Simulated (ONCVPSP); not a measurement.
# Pseudopotential generation for Mg: ONCV, PBE

Aim: build the potential from the settings below, then test how well it stands in for the atom: other configurations, scattering, ghost states and the plane-wave cutoff that it needs.

The numbers are computed with ONCVPSP 4.0.1.1 (patched build) (PBE, scalar-relativistic, spin-unpolarised reference atom).

## Step 1: Starting point

The settings as typed:

```
element                 : magnesium (Mg, Z = 12)
type                    : optimised norm-conserving Vanderbilt (ONCV)
frozen core             : [He]
valence charge          : 10
reference configuration : 2s2 2p6 3s2
partial waves           : 2s+3s: rc 1.35 bohr, ncon 4, nbas 7, qcut 11.1 1/bohr, 2 projectors; 2p: rc 1.10 bohr, ncon 5, nbas 9, qcut 11.8 1/bohr, 3 projectors, debl 3.2 Ha; d scattering state at 0.37 Ha: rc 1.25 bohr, ncon 3, nbas 6, qcut 7.8 1/bohr, 2 projectors, debl 1.3 Ha
local potential         : polynomial inside 0.95 bohr (lpopt 5, dvloc0 2 Ha)
core correction         : not asked for
```

The nodes and maxima of the atom's own shells, from an earlier all-electron run, set the scale for the radii.

All-electron outer shells of the reference configuration (PBE, scalar-relativistic, ld1.x):

```
shell  level (eV)  outermost node (bohr)  outermost maximum (bohr)
   1s    -1259.65                      –                      0.09
   2s      -79.85                   0.18                      0.54
   2p      -46.61                      –                      0.48
   3s       -4.70                   0.90                      2.56
   3p       -1.33                   0.96                      3.46
```

## Step 2: Generating the potential

File Mg.dat:

```
# ATOM AND REFERENCE CONFIGURATION
# atsym  z   nc   nv     iexc    psfile
  Mg 12.00    1    3        4      upf
#
#   n    l    f
    1    0    2.00
    2    0    2.00
    2    1    6.00
    3    0    2.00
#
# PSEUDOPOTENTIAL AND OPTIMIZATION
# lmax
    2
#
#   l,   rc,      ep,       ncon, nbas, qcut
    0    1.35    0.00    4    7   11.10
    1    1.10    0.00    5    9   11.80
    2    1.25    0.37    3    6    7.80
#
# LOCAL POTENTIAL
# lloc, lpopt,  rc(5),   dvloc0
    4    5    0.95    2.00
#
# VANDERBILT-KLEINMAN-BYLANDER PROJECTORs
# l, nproj, debl
    0    2    0.70
    1    3    3.20
    2    2    1.30
#
# MODEL CORE CHARGE
# icmod, fcfact, rcfact
    0    0.00    0.00
#
# LOG DERIVATIVE ANALYSIS
# epsh1, epsh2, depsh
   -4.00    5.00    0.02
#
# OUTPUT GRID
# rlmax, drl
    6.00    0.01
#
# TEST CONFIGURATIONS
# ncnf
    4
# nvcnf
#   n    l    f
    3
    2    0    2.00
    2    1    6.00
    3    0    1.00
#
    3
    2    0    2.00
    2    1    6.00
    3    0    0.00
#
    3
    2    0    2.00
    2    1    6.00
    3    0    1.50
#
    4
    2    0    2.00
    2    1    6.00
    3    0    1.00
    3    1    1.00
#
```

Run with:

```bash
$ oncvpsp.x < Mg.dat > Mg.out
```

What the program wrote to Mg.out (without the consistency checks and plot data):

```text
ONCVPSP  (Optimized Norm-Conservinng Vanderbilt PSeudopotential)
scalar-relativistic version 4.0.1.1, modified

#   n    l    f        energy (Ha)
    1    0    2.00    -4.6291303E+01
    2    0    2.00    -2.9342667E+00
    2    1    6.00    -1.7130252E+00
    3    0    2.00    -1.7292380E-01

Reference configufation results
  iterations    25
  all-electron total energy (Ha)   -2.00279817D+02

Begin loop to  construct optimized pseudo wave functions
and semi-local pseudopoentials for all angular momenta

Calculating optimized projector #   1

 for l=   0

    Fraction of norm inside rc  0.963559
    Optimizing pswf for qcut=  11.12 a_B^-1,  ecut=  61.77 Ha
    Residual kinetic energy error=  1.22D-08 Ha

    Energy error per electron        Cutoff
         Ha          eV             Ha
         0.01000     0.27211       16.53
         0.00100     0.02721       22.55
         0.00010     0.00272       28.03
         0.00001     0.00027       32.61

Calculating optimized projector #   2

 for l=   0

    Fraction of norm inside rc  0.038742
    Optimizing pswf for qcut=  11.12 a_B^-1,  ecut=  61.77 Ha
    Residual kinetic energy error=  4.89D-09 Ha

    Energy error per electron        Cutoff
         Ha          eV             Ha
         0.01000     0.27211        9.53
         0.00100     0.02721       15.01
         0.00010     0.00272       20.05
         0.00001     0.00027       36.68

   Wellstate for l =  1  n =  4
     eigenvalue =   1.4870
     asymptotic potential =   1.9870
     half-point radius =  3.3620

   Wellstate for l =  1  n =  5
     eigenvalue =   4.6870
     asymptotic potential =   5.1870
     half-point radius =  2.7189

Calculating optimized projector #   1

 for l=   1

    Fraction of norm inside rc  0.872544
    Optimizing pswf for qcut=  11.80 a_B^-1,  ecut=  69.63 Ha
    Residual kinetic energy error=  1.88D-04 Ha

    Energy error per electron        Cutoff
         Ha          eV             Ha
         0.01000     0.27211       52.03
         0.00100     0.02721       62.21
         0.00010     0.00272       90.82
         0.00001     0.00027      210.46

Calculating optimized projector #   2

 for l=   1

    Fraction of norm inside rc  0.051456
    Optimizing pswf for qcut=  11.80 a_B^-1,  ecut=  69.63 Ha
    Residual kinetic energy error=  1.25D-04 Ha

    Energy error per electron        Cutoff
         Ha          eV             Ha
         0.01000     0.27211       45.43
         0.00100     0.02721       59.18
         0.00010     0.00272       71.09
         0.00001     0.00027      178.66

Calculating optimized projector #   3

 for l=   1

    Fraction of norm inside rc  0.069870
    Optimizing pswf for qcut=  11.80 a_B^-1,  ecut=  69.63 Ha
    Residual kinetic energy error=  4.80D-04 Ha

    Energy error per electron        Cutoff
         Ha          eV             Ha
         0.01000     0.27211       51.84
         0.00100     0.02721       65.82
         0.00010     0.00272       83.52
         0.00001     0.00027      164.22

   Wellstate for l =  2  n =  3
     eigenvalue =   0.3700
     asymptotic potential =   0.8700
     half-point radius =  4.6747

   Wellstate for l =  2  n =  4
     eigenvalue =   1.6700
     asymptotic potential =   2.1700
     half-point radius =  3.4788

Calculating optimized projector #   1

 for l=   2

    Fraction of norm inside rc  0.018438
    Optimizing pswf for qcut=   7.81 a_B^-1,  ecut=  30.49 Ha
    Residual kinetic energy error=  7.89D-06 Ha

    Energy error per electron        Cutoff
         Ha          eV             Ha
         0.01000     0.27211        4.83
         0.00100     0.02721       13.00
         0.00010     0.00272       22.21
         0.00001     0.00027       29.87

Calculating optimized projector #   2

 for l=   2

    Fraction of norm inside rc  0.108051
    Optimizing pswf for qcut=   7.81 a_B^-1,  ecut=  30.49 Ha
    Residual kinetic energy error=  1.19D-04 Ha

    Energy error per electron        Cutoff
         Ha          eV             Ha
         0.01000     0.27211       14.35
         0.00100     0.02721       23.59
         0.00010     0.00272       30.98
         0.00001     0.00027       52.83

Construct Vanderbilt / Kleinmman-Bylander projectors

B matrix Hermiticity error, ll=   0
   1   2    1.4890E-04

  Orthonormal projector coefficients  2.2352E+00 -1.0452E+00

B matrix Hermiticity error, ll=   1
   1   2   -2.2906E-04
   1   3    3.9392E-04
   2   3    9.9857E-05

  Orthonormal projector coefficients -1.9320E+01 -1.0981E+01 -3.3059E+00

B matrix Hermiticity error, ll=   2
   1   2    8.7355E-06

  Orthonormal projector coefficients -3.5877E+00 -8.3141E-01

Pseudoatom total energy  -62.458316

Diagnostic tests using Vanderbilt-Kleinman-Bylander pseudopotentials
  1 or more projectors used as specified by nproj input data

   l    rcore       rmatch      e in        delta e   norm test  slope test

   0   1.3566920   1.3978841  -2.9342667   0.0000039   1.0001409   1.0001253
   0   1.3566920   1.3978841  -0.1729238   0.0000020   1.0000212   1.0000171

   1   1.1004035   1.1338141  -1.7130252  -0.0000093   1.0001217   1.0001372
   1   1.1004035   1.1338141   1.4869748   0.0000280   1.0002416   1.0002416
   1   1.1004035   1.1338141   4.6869748   0.0001147   1.0002937   1.0002937

   2   1.2551844   1.2932945   0.3700000  -0.0000767   1.0000523   1.0000523
   2   1.2551844   1.2932945   1.6700000  -0.0000463   1.0000838   1.0000838

 Testing for bound ghosts
   n   l    E NL Schr. Eq   E Basis Diag.   E Cutoff

   1   0       -2.934263       -2.934259    103.20
   2   0       -0.172922       -0.023529    103.20

   2   1       -1.713034       -1.712583    413.22

 Testing for highly-localized positive-energy ghosts
       l    <radius>/rc     E Basis Diag.   E Cutoff

Test configuration 0

   n   l     f        eae           eps        diff
   1   0  2.0000  -46.29130288
   2   0  2.0000   -2.93426666   -2.93426280    3.86D-06
   2   1  6.0000   -1.71302518   -1.71303446   -9.28D-06
   3   0  2.0000   -0.17292380   -0.17292183    1.97D-06

    Total energies and differences
      AE_ref= -2.00279817D+02  AE_tst= -2.00279817D+02  dif=  0.00D+00
      PS_ref= -6.24583163D+01  PS_tst= -6.24583163D+01  dif=  3.13D-13
      PSP excitation error= -3.13D-13

Test configuration 1

   n   l     f        eae           eps        diff
   1   0  2.0000  -46.63013699
   2   0  2.0000   -3.26756754   -3.26795525   -3.88D-04
   2   1  6.0000   -2.04605563   -2.04623119   -1.76D-04
   3   0  1.0000   -0.41813532   -0.41814548   -1.02D-05

    Total energies and differences
      AE_ref= -2.00279817D+02  AE_tst= -1.99987287D+02  dif=  2.93D-01
      PS_ref= -6.24583163D+01  PS_tst= -6.21657777D+01  dif=  2.93D-01
      PSP excitation error= -8.84D-06

Test configuration 2

   n   l     f        eae           eps        diff
   1   0  2.0000  -47.04686345
   2   0  2.0000   -3.67376858   -3.67491800   -1.15D-03
   2   1  6.0000   -2.45137639   -2.45201928   -6.43D-04

    Total energies and differences
      AE_ref= -2.00279817D+02  AE_tst= -1.99435128D+02  dif=  8.45D-01
      PS_ref= -6.24583163D+01  PS_tst= -6.16135801D+01  dif=  8.45D-01
      PSP excitation error= -4.76D-05

Test configuration 3

   n   l     f        eae           eps        diff
   1   0  2.0000  -46.45005748
   2   0  2.0000   -3.09087706   -3.09102489   -1.48D-04
   2   1  6.0000   -1.86953323   -1.86960344   -7.02D-05
   3   0  1.5000   -0.29104377   -0.29104486   -1.09D-06

    Total energies and differences
      AE_ref= -2.00279817D+02  AE_tst= -2.00164272D+02  dif=  1.16D-01
      PS_ref= -6.24583163D+01  PS_tst= -6.23427695D+01  dif=  1.16D-01
      PSP excitation error= -2.42D-06

Test configuration 4

   n   l     f        eae           eps        diff
   1   0  2.0000  -46.36912626
   2   0  2.0000   -3.01051320   -3.01084064   -3.27D-04
   2   1  6.0000   -1.78881336   -1.78931370   -5.00D-04
   3   0  1.0000   -0.20841368   -0.20841285    8.31D-07
   3   1  1.0000   -0.07609841   -0.07610139   -2.97D-06

    Total energies and differences
      AE_ref= -2.00279817D+02  AE_tst= -2.00151513D+02  dif=  1.28D-01
      PS_ref= -6.24583163D+01  PS_tst= -6.23300115D+01  dif=  1.28D-01
      PSP excitation error= -9.61D-07
```

Run time: 2.9 s. Hardware: 1 thread of AMD EPYC 9R45, shared host.

All-electron and pseudo partial waves u(r) = r·R(r), from the program's wave files:

```csv
r (bohr),2p AE,2p PS,2s AE,2s PS
0.068,0.1663,0.0611,-0.5590,0.2394
0.135,0.4537,0.2271,-0.2972,0.4641
0.202,0.7198,0.4640,0.1562,0.6672
0.270,0.9242,0.7275,0.5796,0.8431
0.338,1.0577,0.9645,0.8959,0.9823
0.405,1.1284,1.1360,1.0964,1.0805
0.473,1.1516,1.2309,1.2041,1.1407
0.540,1.1389,1.2480,1.2375,1.1629
0.608,1.1015,1.2046,1.2197,1.1528
0.675,1.0487,1.1241,1.1679,1.1160
0.742,0.9864,1.0293,1.0952,1.0590
0.810,0.9180,0.9359,1.0096,0.9868
0.878,0.8479,0.8527,0.9192,0.9060
0.945,0.7793,0.7800,0.8300,0.8230
1.013,0.7119,0.7118,0.7424,0.7392
1.080,0.6486,0.6485,0.6611,0.6597
1.148,0.5881,0.5880,0.5845,0.5840
1.215,0.5325,0.5324,0.5155,0.5154
1.283,0.4803,0.4802,0.4521,0.4520
1.350,0.4330,0.4329,0.3960,0.3960
1.418,0.3890,0.3890,0.3453,0.3452
1.485,0.3495,0.3495,0.3009,0.3009
1.553,0.3131,0.3131,0.2612,0.2611
1.620,0.2806,0.2806,0.2267,0.2267
1.688,0.2508,0.2508,0.1961,0.1961
1.755,0.2243,0.2243,0.1697,0.1697
```

## Step 3: The configuration tests of the same run

The tests as a table, with energies relative to 2s2 2p6 3s2.

| valence configuration | charge | ΔE all-electron (eV) | error AE − PS (meV) |
| --- | --- | --- | --- |
| 2s2 2p6 3s1 | +1 | 7.960 | -0.2 |
| 2s2 2p6 3s0 | +2 | 22.985 | -1.3 |
| 2s2 2p6 3s1.5 | +0.5 | 3.144 | -0.1 |
| 2s2 2p6 3s1 3p1 | 0 | 3.491 | 0.0 |

## Step 4: Scattering by logarithmic derivatives

Taken from the files of the generation run. The phase is arctan(r·R′/R) of the radial function R, unwrapped, with energies in Ha. A pole is an energy at which the radial function vanishes at the test radius. The pseudo phase is shifted by a multiple of π to meet the all-electron one at the reference energy. Levels narrower than the energy grid can be missing from the poles. The last column is the largest difference on the grid between −0.5 and +0.5 Ha.

| channel | radius (bohr) | reference (Ha) | poles AE | poles PS | window around the reference with phases within 0.05 rad (Ha) | largest difference near zero (rad) |
| --- | --- | --- | --- | --- | --- | --- |
| s | 1.37 | -0.17 | -2.60 | -2.60 | the whole range | 0.000 |
| p | 1.11 | -1.71 | -0.82 | -0.82 | the whole range | 0.000 |
| d | 1.27 | 0.37 | none | none | the whole range | 0.000 |

Phases (rad) along the scan:

```csv
E (Ha),d AE,d PS,p AE,p PS
-3.98,1.236,1.236,0.884,0.884
-3.50,1.214,1.214,0.705,0.705
-3.02,1.187,1.187,0.365,0.365
-2.54,1.153,1.153,-0.259,-0.259
-2.06,1.112,1.112,-0.911,-0.911
-1.58,1.059,1.059,-1.284,-1.284
-1.10,0.989,0.989,-1.488,-1.488
-0.62,0.892,0.892,-1.619,-1.619
-0.14,0.751,0.751,-1.719,-1.719
0.34,0.539,0.539,-1.808,-1.808
0.82,0.222,0.222,-1.898,-1.898
1.30,-0.192,-0.192,-2.001,-2.001
1.78,-0.596,-0.596,-2.129,-2.129
2.26,-0.896,-0.896,-2.303,-2.303
2.74,-1.096,-1.096,-2.554,-2.554
3.22,-1.231,-1.231,-2.908,-2.908
3.70,-1.327,-1.327,-3.325,-3.325
4.18,-1.399,-1.399,-3.695,-3.695
4.66,-1.456,-1.456,-3.961,-3.961
```

## Step 5: Convergence and ghost test

Read off the output, the cutoffs (Ha) at which the residual kinetic energy of the hardest occupied pseudo-wave falls to 1 and 0.1 mHa per electron: 62 Ha and 91 Ha.

The program's own ghost test: no bound ghost flagged; no localised positive-energy state flagged.

Cutoff (Ha) at which the first wave of each channel reaches a given error (Ha per electron):

```csv
error,s,p,d
1.0e-02,16.5,52.0,4.8
3.2e-03,19.7,57.4,8.6
1.0e-03,22.5,62.2,13.0
3.2e-04,25.3,67.2,17.8
1.0e-04,28.0,90.8,22.2
3.2e-05,30.4,186.1,26.1
1.0e-05,32.6,210.5,29.9
```

## Step 6: Results

| quantity | value |
| --- | --- |
| cutoffs for 1 and 0.1 mHa per electron, occupied waves | 62 Ha and 91 Ha |
| bound ghosts | none found |
| GHOST(+) flags | none at low energy |
| largest test error (AE − PS) | -1.3 meV, for 2s2 2p6 3s0 |
| largest phase difference near zero energy, channels read | 0.000 rad |

**Reading.** By total energies transferability is very good: the largest error is 1.3 meV on 23.0 eV, for 2s2 2p6 3s0. The potential is hard: the looser tolerance needs 62 Ha. At the looser tolerance the 2p wave is the slowest; 2s needs 23 Ha. No bound ghost shows below the valence levels. Near zero energy the phases of the channels with partial waves agree within 0.001 rad. All of this concerns the isolated atom, not yet a solid.
